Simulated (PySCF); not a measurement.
# C3H9NSi: NMR shifts at several levels of theory

How much do the NMR shifts of C3H9NSi (`[SiH3]NC1CC1`) depend on the level of theory, and what does each level cost?

Programs: PySCF 2.14.0, with density-fitted response routines of our own. Each step states its level of theory. These are calculated values for one molecule in the gas phase, unless marked as measured. Atoms count from 0, in the outputs and in this text.

### 1 The starting structure

14 atoms, charge 0, multiplicity 1; geometry from: GFN2-xTB. The atoms were then displaced at random by about 0.01 Å, so the start is not that level's minimum.

Bonds of the start (Å): Si0–N1 1.72, N1–C2 1.44, C2–C3 1.47, C3–C4 1.49, C4–C2 1.48, Si0–H5 1.43, Si0–H6 1.47, Si0–H7 1.50, N1–H8 1.01, C2–H9 1.10, C3–H10 1.12, C3–H11 1.06, C4–H12 1.07, C4–H13 1.10.

### 2 Geometry optimisation at PBE0-D3(BJ)/def2-SVP

Job settings and geometry (Å):

```
{"job": {"xc": "PBE0", "basis": "def2-SVP", "d3": "d3bj", "grid": 1, "shake": 0.01, "kind": "geom"}, "charge": 0, "multiplicity": 1}
Si     1.898250     0.450960    -0.073560
N      0.828110    -0.176990     1.121840
C     -0.608850    -0.163620     1.103920
C     -1.341390    -0.918390     0.072130
C     -1.355640     0.573400     0.055440
H      3.208110     0.135120     0.403220
H      1.702500    -0.077550    -1.431070
H      1.673290     1.928740    -0.134290
H      1.182580    -0.943710     1.684550
H     -1.008380    -0.154200     2.127210
H     -2.287480    -1.430950     0.385100
H     -0.811430    -1.430190    -0.687910
H     -0.826860     1.078370    -0.728540
H     -2.259970     1.113950     0.374230
```

Command:

```console
$ OMP_NUM_THREADS=1 python probes_run.py task.json out
```

This one command runs all jobs of the session in turn.

The log of the run:

```text
step   0  E = -463.40700384  max force = 0.049018
step   1  E = -463.41331970  max force = 0.006777
step   2  E = -463.41375325  max force = 0.002149
step   3  E = -463.41387030  max force = 0.006075
step   4  E = -463.41410833  max force = 0.003694
step   5  E = -463.41445516  max force = 0.003003
step   6  E = -463.41481076  max force = 0.002937
step   7  E = -463.41512536  max force = 0.003420
step   8  E = -463.41528343  max force = 0.003422
step   9  E = -463.41541560  max force = 0.001549
step  10  E = -463.41547442  max force = 0.001362
step  11  E = -463.41567976  max force = 0.002130
step  12  E = -463.41579231  max force = 0.002151
step  13  E = -463.41603416  max force = 0.002132
step  14  E = -463.41607696  max force = 0.001394
step  15  E = -463.41612764  max force = 0.000555
step  16  E = -463.41614015  max force = 0.000375
optimisation converged
```

Wall time 91 s (1 thread of Arm Neoverse V1, shared host); peak memory 0.5 GiB.

Relaxation path:

| step | energy from step 0 (eV) | largest force component (eV/Å) |
| --- | --- | --- |
| 0 | 0.0000 | 2.5206 |
| 1 | -0.1719 | 0.3485 |
| 2 | -0.1837 | 0.1105 |
| 3 | -0.1868 | 0.3124 |
| 4 | -0.1933 | 0.1900 |
| 5 | -0.2028 | 0.1544 |
| 6 | -0.2124 | 0.1510 |
| 7 | -0.2210 | 0.1759 |
| 8 | -0.2253 | 0.1760 |
| 9 | -0.2289 | 0.0797 |
| 10 | -0.2305 | 0.0700 |
| 11 | -0.2361 | 0.1095 |
| 12 | -0.2391 | 0.1106 |
| 13 | -0.2457 | 0.1096 |
| 14 | -0.2469 | 0.0717 |
| 15 | -0.2483 | 0.0285 |
| 16 | -0.2486 | 0.0193 |

Close pairs (by a distance rule), those that changed most:

| bond | before (Å) | after (Å) | change (Å) |
| --- | --- | --- | --- |
| Si0–H5 | 1.429 | 1.494 | +0.064 |
| C3–H11 | 1.059 | 1.093 | +0.034 |
| C3–H10 | 1.121 | 1.093 | -0.027 |
| C2–C3 | 1.473 | 1.501 | +0.027 |
| Si0–H6 | 1.470 | 1.494 | +0.025 |
| C4–H12 | 1.072 | 1.093 | +0.021 |
| C2–C4 | 1.483 | 1.502 | +0.019 |
| Si0–N1 | 1.723 | 1.737 | +0.014 |

The end geometry stands in the next job.

| at the end point | value |
| --- | --- |
| point group (found at 0.08 Å tolerance) | C1 |
| rotational constants (GHz, main isotopes) | 10.910, 2.132, 1.957 |
| dipole moment (D) | 1.09 |

### 3 Shielding tensors: PBE0/pcSseg-1

Job settings and geometry (Å):

```
{"job": {"kind": "nmr", "xc": "PBE0", "basis": "pcSseg-1", "pop": false}, "charge": 0, "multiplicity": 1}
Si     1.969199     0.789138     0.077345
N      0.818273    -0.400923     0.601805
C     -0.555715    -0.100511     0.840602
C     -1.602730    -1.053252     0.342600
C     -1.417247     0.273651    -0.331431
H      3.286228     0.091647    -0.022631
H      1.574208     1.334759    -1.256700
H      2.125736     1.964015     1.000320
H      1.169037    -1.172250     1.160441
H     -0.796771     0.416667     1.782374
H     -2.493545    -1.216659     0.954693
H     -1.239162    -1.935601    -0.190123
H     -0.940440     0.272807    -1.314824
H     -2.174129     1.049080    -0.189751
```

With the program's defaults for keys left out, this is: GIAO PBE0/pcSseg-1 NMR shielding, non-relativistic, gas phase.

The log of the run:

```text
coarse grid: 11528 points
cycle   1  E = -463.5245617683  dE =  4.550e-01  |g| = 3.908e-01  |ddm| = 3.223e+00
cycle   2  E = -463.5044854775  dE =  2.008e-02  |g| = 4.998e-01  |ddm| = 7.974e-01
cycle   3  E = -463.5613812343  dE = -5.690e-02  |g| = 4.964e-02  |ddm| = 4.912e-01
cycle   4  E = -463.5617534929  dE = -3.723e-04  |g| = 2.785e-02  |ddm| = 6.805e-02
cycle   5  E = -463.5619325898  dE = -1.791e-04  |g| = 3.542e-03  |ddm| = 2.586e-02
cycle   6  E = -463.5619351513  dE = -2.561e-06  |g| = 3.815e-04  |ddm| = 3.472e-03
final grid: 104896 points
cycle   7  E = -463.5893162649  dE = -2.423e-05  |g| = 7.168e-03  |ddm| = 2.298e-02
cycle   8  E = -463.5893079907  dE =  8.274e-06  |g| = 9.364e-03  |ddm| = 1.486e-02
cycle   9  E = -463.5893290758  dE = -2.109e-05  |g| = 6.855e-04  |ddm| = 8.498e-03
cycle  10  E = -463.5893291653  dE = -8.953e-08  |g| = 2.509e-04  |ddm| = 7.775e-04
cycle  11  E = -463.5893291789  dE = -1.355e-08  |g| = 3.196e-05  |ddm| = 2.217e-04
cycle  12  E = -463.5893291791  dE = -2.032e-10  |g| = 7.918e-06  |ddm| = 4.513e-05
converged SCF energy = -463.5893291791

GIAO shielding tensors (ppm)
atom      isotropic    diamagn.    paramagn.     s11        s22        s33       span
  0 Si     410.231     879.137    -468.905    361.295    394.064    475.335    114.040
  1 N      236.426     321.123     -84.697    204.395    218.904    285.978     81.582
  2 C      158.312     245.762     -87.450    129.239    132.833    212.865     83.626
  3 C      172.199     253.577     -81.378    139.244    170.332    207.021     67.777
  4 C      175.217     249.978     -74.762    142.789    172.313    210.549     67.760
  5 H       26.876      28.437      -1.561     23.627     24.815     32.185      8.559
  6 H       26.755      29.351      -2.596     22.805     26.088     31.373      8.569
  7 H       26.660      28.423      -1.763     23.100     24.621     32.258      9.158
  8 H       30.842      32.170      -1.328     20.983     29.492     42.049     21.066
  9 H       29.120      30.185      -1.065     21.558     27.875     37.926     16.368
 10 H       30.735      29.934       0.801     25.108     26.359     40.738     15.630
 11 H       30.949      30.909       0.040     25.466     28.587     38.795     13.330
 12 H       30.687      31.054      -0.367     26.070     27.774     38.217     12.147
 13 H       30.837      30.186       0.651     25.394     26.268     40.849     15.454
```

It took 11 s on 1 thread of Arm Neoverse V1, shared host; peak memory 0.74 GiB.

Shifts follow as δ = σ(reference) − σ, with reference shieldings (ppm) from runs at the same level and on the same kind of geometry: 1H TMS 31.27, 13C TMS 184.4, 29Si TMS 352.0, 15N NH3 265.7. The references are single molecules in the gas phase, so shifts against H2O, NH3, PH3, H3PO4 or CFCl3 are not on the usual liquid scales and can be off by tens of ppm. Atoms listed in one row are averaged.

| atoms | environment | σ (ppm) | δ (ppm) | δ scaled to CDCl3 |
| --- | --- | --- | --- | --- |
| C2 | three-membered-ring carbon | 158.3 | 26.1 | 24.8 |
| C3, C4 | three-membered-ring carbon | 173.7 | 10.7 | 9.9 |
| H5, H6, H7 | hydrogen on a silicon bonded to N | 26.76 | 4.50 | – |
| H9 | hydrogen on a three-membered-ring carbon | 29.12 | 2.15 | 2.25 |
| H10, H13 | hydrogen on a three-membered-ring carbon | 30.79 | 0.48 | 0.67 |
| H11, H12 | hydrogen on a three-membered-ring carbon | 30.82 | 0.45 | 0.64 |
| H8 | hydrogen on a nitrogen bonded to C, Si | 30.84 | 0.43 | – |
| Si0 | silicon bonded to N, 3 H | 410.2 | -58.2 | – |
| N1 | nitrogen bonded to C, Si, H | 236.4 | 29.2 | – |

The scaled column applies a straight-line fit of computed shieldings to shifts measured in CDCl3 (root-mean-square error 0.21 ppm for H, 2.0 ppm for C).

Ring of atoms C2, C3, C4: NICS(0) -43.3, NICS(1) -8.7, NICS(1)zz -21.6 ppm (means of both faces).

The two faces differ (NICS(1)zz -18.8 and -24.4 ppm).

In rings of three or four atoms NICS is ruled by the nearby σ bonds, so it says little on aromaticity.

### 4 Shielding tensors: mPW1PW91/pcSseg-1

The job, as its differences from that of step 3:

```diff
@@ -1,2 +1,2 @@
-{"job": {"kind": "nmr", "xc": "PBE0", "basis": "pcSseg-1", "pop": false}, "charge": 0, "multiplicity": 1}
+{"job": {"kind": "nmr", "xc": "mPW1PW91", "basis": "pcSseg-1", "pop": false}, "charge": 0, "multiplicity": 1}
 Si     1.969199     0.789138     0.077345
```

With the program's defaults for keys left out, this is: GIAO mPW1PW91/pcSseg-1 NMR shielding, non-relativistic, gas phase.

The log of the run:

```text
coarse grid: 11528 points
cycle   1  E = -463.8282603313  dE =  4.541e-01  |g| = 3.959e-01  |ddm| = 3.224e+00
cycle   2  E = -463.8076272387  dE =  2.063e-02  |g| = 5.067e-01  |ddm| = 8.043e-01
cycle   3  E = -463.8660123754  dE = -5.839e-02  |g| = 5.021e-02  |ddm| = 4.950e-01
cycle   4  E = -463.8663960975  dE = -3.837e-04  |g| = 2.823e-02  |ddm| = 6.885e-02
cycle   5  E = -463.8665808268  dE = -1.847e-04  |g| = 3.478e-03  |ddm| = 2.600e-02
cycle   6  E = -463.8665833111  dE = -2.484e-06  |g| = 3.862e-04  |ddm| = 3.532e-03
final grid: 104896 points
cycle   7  E = -463.8943282755  dE = -2.726e-05  |g| = 5.061e-03  |ddm| = 2.197e-02
cycle   8  E = -463.8943243101  dE =  3.965e-06  |g| = 6.610e-03  |ddm| = 1.055e-02
cycle   9  E = -463.8943348034  dE = -1.049e-05  |g| = 4.644e-04  |ddm| = 5.891e-03
cycle  10  E = -463.8943348420  dE = -3.857e-08  |g| = 2.249e-04  |ddm| = 6.005e-04
cycle  11  E = -463.8943348530  dE = -1.102e-08  |g| = 2.348e-05  |ddm| = 1.920e-04
cycle  12  E = -463.8943348531  dE = -1.171e-10  |g| = 5.980e-06  |ddm| = 3.478e-05
converged SCF energy = -463.8943348531

GIAO shielding tensors (ppm)
atom      isotropic    diamagn.    paramagn.     s11        s22        s33       span
  0 Si     408.442     879.181    -470.739    360.167    392.872    472.286    112.120
  1 N      235.483     321.365     -85.882    203.455    218.526    284.468     81.013
  2 C      157.474     245.897     -88.424    128.510    132.038    211.873     83.363
  3 C      171.224     253.567     -82.343    138.269    169.280    206.123     67.854
  4 C      174.210     250.025     -75.815    141.829    171.232    209.569     67.739
  5 H       26.976      28.503      -1.528     23.729     24.917     32.280      8.550
  6 H       26.851      29.444      -2.593     22.912     26.188     31.454      8.541
  7 H       26.753      28.502      -1.749     23.213     24.722     32.324      9.111
  8 H       30.897      32.222      -1.325     21.086     29.567     42.038     20.952
  9 H       29.185      30.260      -1.076     21.649     27.957     37.948     16.299
 10 H       30.784      29.970       0.814     25.192     26.448     40.711     15.519
 11 H       30.993      30.966       0.027     25.537     28.659     38.782     13.246
 12 H       30.729      31.133      -0.404     26.128     27.859     38.200     12.072
 13 H       30.887      30.239       0.648     25.479     26.357     40.823     15.344
```

It took 11 s on 1 thread of Arm Neoverse V1, shared host; peak memory 0.74 GiB.

Key values: δ C2 26.1, C3 10.8, Si0 -57.6, N1 28.7, H5 4.46, H9 2.13 ppm (means over like atoms).

### 5 NMR shieldings: WP04/pcSseg-1

The job, as its differences from that of step 4:

```diff
@@ -1,2 +1,2 @@
-{"job": {"kind": "nmr", "xc": "mPW1PW91", "basis": "pcSseg-1", "pop": false}, "charge": 0, "multiplicity": 1}
+{"job": {"kind": "nmr", "xc": "WP04", "basis": "pcSseg-1", "pop": false}, "charge": 0, "multiplicity": 1}
 Si     1.969199     0.789138     0.077345
```

Method: GIAO WP04/pcSseg-1 NMR shielding, non-relativistic, gas phase.

The log of the run:

```text
coarse grid: 11528 points
cycle   1  E = -471.4372158153  dE =  3.733e-01  |g| = 6.880e-01  |ddm| = 3.295e+00
cycle   2  E = -471.2893143811  dE =  1.479e-01  |g| = 1.037e+00  |ddm| = 1.554e+00
cycle   3  E = -471.5438237477  dE = -2.545e-01  |g| = 1.159e-01  |ddm| = 1.139e+00
cycle   4  E = -471.5462982834  dE = -2.475e-03  |g| = 5.268e-02  |ddm| = 1.410e-01
cycle   5  E = -471.5469476186  dE = -6.493e-04  |g| = 6.903e-03  |ddm| = 4.557e-02
cycle   6  E = -471.5469579279  dE = -1.031e-05  |g| = 1.534e-03  |ddm| = 8.026e-03
cycle   7  E = -471.5469585129  dE = -5.850e-07  |g| = 3.893e-04  |ddm| = 2.064e-03
final grid: 104896 points
cycle   8  E = -471.5868177815  dE = -4.206e-05  |g| = 7.345e-03  |ddm| = 2.736e-02
cycle   9  E = -471.5868055565  dE =  1.222e-05  |g| = 1.023e-02  |ddm| = 1.504e-02
cycle  10  E = -471.5868313493  dE = -2.579e-05  |g| = 8.654e-04  |ddm| = 9.051e-03
cycle  11  E = -471.5868314807  dE = -1.314e-07  |g| = 3.513e-04  |ddm| = 9.620e-04
cycle  12  E = -471.5868315066  dE = -2.591e-08  |g| = 6.167e-05  |ddm| = 3.130e-04
cycle  13  E = -471.5868315074  dE = -7.890e-10  |g| = 1.134e-05  |ddm| = 7.592e-05
converged SCF energy = -471.5868315074

GIAO shielding tensors (ppm)
atom      isotropic    diamagn.    paramagn.     s11        s22        s33       span
  0 Si     398.637     881.145    -482.508    356.606    387.098    452.206     95.600
  1 N      220.914     324.284    -103.371    188.838    208.796    265.107     76.269
  2 C      144.037     247.685    -103.648    114.816    117.985    199.312     84.495
  3 C      159.319     254.956     -95.637    126.613    156.452    194.892     68.279
  4 C      161.764     251.886     -90.122    129.389    158.166    197.737     68.348
  5 H       27.942      29.270      -1.328     24.792     25.919     33.115      8.323
  6 H       27.786      30.757      -2.971     24.031     27.131     32.196      8.165
  7 H       27.620      29.402      -1.782     24.300     25.649     32.912      8.612
  8 H       31.052      32.781      -1.729     21.888     29.932     41.335     19.447
  9 H       29.484      30.920      -1.436     22.348     28.468     37.636     15.288
 10 H       31.040      29.790       1.250     25.832     27.201     40.088     14.256
 11 H       31.170      31.844      -0.674     26.034     29.170     38.306     12.271
 12 H       30.930      32.540      -1.610     26.531     28.503     37.757     11.226
 13 H       31.118      30.534       0.584     26.093     27.102     40.159     14.066
```

Run time: 11 s. Hardware: 1 thread of Arm Neoverse V1, shared host; peak memory 0.74 GiB.

Key values: δ C2 28.4, C3 11.9, Si0 -59.9, N1 26.0, H5 3.78, H9 2.08 ppm (means over like atoms).

### 6 Nuclear shieldings: B97-2/pcSseg-1

The job, as its differences from that of step 5:

```diff
@@ -1,2 +1,2 @@
-{"job": {"kind": "nmr", "xc": "WP04", "basis": "pcSseg-1", "pop": false}, "charge": 0, "multiplicity": 1}
+{"job": {"kind": "nmr", "xc": "B97-2", "basis": "pcSseg-1", "pop": false}, "charge": 0, "multiplicity": 1}
 Si     1.969199     0.789138     0.077345
```

Level: GIAO B97-2/pcSseg-1 NMR shielding, non-relativistic, gas phase.

The log of the run:

```text
coarse grid: 11528 points
cycle   1  E = -463.8148271325  dE =  4.269e-01  |g| = 4.012e-01  |ddm| = 3.234e+00
cycle   2  E = -463.7881299515  dE =  2.670e-02  |g| = 5.344e-01  |ddm| = 8.568e-01
cycle   3  E = -463.8541482413  dE = -6.602e-02  |g| = 5.172e-02  |ddm| = 5.387e-01
cycle   4  E = -463.8545829905  dE = -4.347e-04  |g| = 2.872e-02  |ddm| = 7.327e-02
cycle   5  E = -463.8547762087  dE = -1.932e-04  |g| = 3.326e-03  |ddm| = 2.661e-02
cycle   6  E = -463.8547786178  dE = -2.409e-06  |g| = 4.474e-04  |ddm| = 3.753e-03
final grid: 104896 points
cycle   7  E = -463.8743155693  dE = -4.771e-05  |g| = 2.773e-03  |ddm| = 2.487e-02
cycle   8  E = -463.8743156106  dE = -4.131e-08  |g| = 2.037e-03  |ddm| = 3.505e-03
cycle   9  E = -463.8743162800  dE = -6.694e-07  |g| = 8.814e-04  |ddm| = 2.271e-03
cycle  10  E = -463.8743164403  dE = -1.603e-07  |g| = 1.080e-04  |ddm| = 7.421e-04
cycle  11  E = -463.8743164423  dE = -2.053e-09  |g| = 5.949e-05  |ddm| = 1.652e-04
cycle  12  E = -463.8743164432  dE = -8.350e-10  |g| = 5.563e-06  |ddm| = 5.530e-05
converged SCF energy = -463.8743164432

GIAO shielding tensors (ppm)
atom      isotropic    diamagn.    paramagn.     s11        s22        s33       span
  0 Si     415.471     879.282    -463.810    368.616    400.324    477.475    108.859
  1 N      234.680     321.422     -86.742    202.715    218.164    283.160     80.445
  2 C      157.677     245.990     -88.313    128.774    132.401    211.856     83.081
  3 C      171.586     253.564     -81.978    139.244    169.258    206.255     67.011
  4 C      174.458     250.117     -75.659    142.671    171.111    209.591     66.919
  5 H       27.097      28.640      -1.543     23.868     25.049     32.374      8.506
  6 H       26.965      29.633      -2.669     23.049     26.308     31.537      8.488
  7 H       26.849      28.631      -1.782     23.331     24.824     32.392      9.062
  8 H       30.951      32.322      -1.372     21.218     29.650     41.984     20.766
  9 H       29.230      30.342      -1.112     21.706     28.039     37.945     16.239
 10 H       30.845      29.960       0.885     25.275     26.576     40.686     15.411
 11 H       31.059      31.115      -0.055     25.627     28.780     38.771     13.144
 12 H       30.794      31.347      -0.553     26.215     27.973     38.194     11.979
 13 H       30.946      30.291       0.655     25.563     26.481     40.793     15.230
```

Wall time 11 s (1 thread of Arm Neoverse V1, shared host); peak memory 0.74 GiB.

In short: δ C2 26.0, C3 10.7, Si0 -58.1, N1 28.2, H5 4.40, H9 2.14 ppm (means over like atoms).

### 7 Shielding tensors: BHandHLYP/pcSseg-1

The job, as its differences from that of step 6:

```diff
@@ -1,2 +1,2 @@
-{"job": {"kind": "nmr", "xc": "B97-2", "basis": "pcSseg-1", "pop": false}, "charge": 0, "multiplicity": 1}
+{"job": {"kind": "nmr", "xc": "BHandHLYP", "basis": "pcSseg-1", "pop": false}, "charge": 0, "multiplicity": 1}
 Si     1.969199     0.789138     0.077345
```

Method: GIAO BHandHLYP/pcSseg-1 NMR shielding, non-relativistic, gas phase.

The log of the run:

```text
coarse grid: 11528 points
cycle   1  E = -463.7529735544  dE =  5.849e-01  |g| = 3.402e-01  |ddm| = 3.190e+00
cycle   2  E = -463.7671505355  dE = -1.418e-02  |g| = 2.787e-01  |ddm| = 4.895e-01
cycle   3  E = -463.7833341256  dE = -1.618e-02  |g| = 5.019e-02  |ddm| = 2.560e-01
cycle   4  E = -463.7838248840  dE = -4.908e-04  |g| = 1.875e-02  |ddm| = 5.525e-02
cycle   5  E = -463.7839047524  dE = -7.987e-05  |g| = 3.208e-03  |ddm| = 1.816e-02
cycle   6  E = -463.7839070260  dE = -2.274e-06  |g| = 4.093e-04  |ddm| = 2.906e-03
final grid: 104896 points
cycle   7  E = -463.8071871100  dE = -1.189e-05  |g| = 2.806e-03  |ddm| = 1.025e-02
cycle   8  E = -463.8071874471  dE = -3.371e-07  |g| = 2.659e-03  |ddm| = 4.874e-03
cycle   9  E = -463.8071891093  dE = -1.662e-06  |g| = 2.037e-04  |ddm| = 2.234e-03
cycle  10  E = -463.8071891163  dE = -6.944e-09  |g| = 1.233e-04  |ddm| = 3.020e-04
cycle  11  E = -463.8071891196  dE = -3.343e-09  |g| = 2.499e-05  |ddm| = 1.173e-04
cycle  12  E = -463.8071891198  dE = -1.513e-10  |g| = 3.894e-06  |ddm| = 3.195e-05
converged SCF energy = -463.8071891198

GIAO shielding tensors (ppm)
atom      isotropic    diamagn.    paramagn.     s11        s22        s33       span
  0 Si     417.515     877.729    -460.214    372.196    402.239    478.111    105.915
  1 N      237.999     322.147     -84.148    207.478    222.075    284.445     76.967
  2 C      160.276     244.981     -84.705    131.121    134.421    215.286     84.165
  3 C      173.138     252.997     -79.859    138.818    170.913    209.684     70.866
  4 C      175.914     249.520     -73.606    142.531    172.553    212.657     70.126
  5 H       27.291      28.656      -1.365     23.995     25.193     32.684      8.688
  6 H       27.171      29.611      -2.440     23.239     26.493     31.782      8.543
  7 H       27.101      28.664      -1.563     23.620     25.093     32.590      8.969
  8 H       31.046      32.378      -1.332     21.205     29.652     42.281     21.076
  9 H       29.448      30.313      -0.865     21.895     28.104     38.344     16.448
 10 H       30.947      29.981       0.966     25.285     26.492     41.063     15.778
 11 H       31.129      31.053       0.076     25.561     28.651     39.174     13.613
 12 H       30.868      31.274      -0.406     26.126     27.899     38.578     12.453
 13 H       31.030      30.281       0.749     25.553     26.385     41.152     15.600
```

Run time: 11 s. Hardware: 1 thread of Arm Neoverse V1, shared host; peak memory 0.74 GiB.

In short: δ C2 23.7, C3 9.5, Si0 -59.1, N1 27.0, H5 4.26, H9 2.00 ppm (means over like atoms).

[end of part 1 of 2]
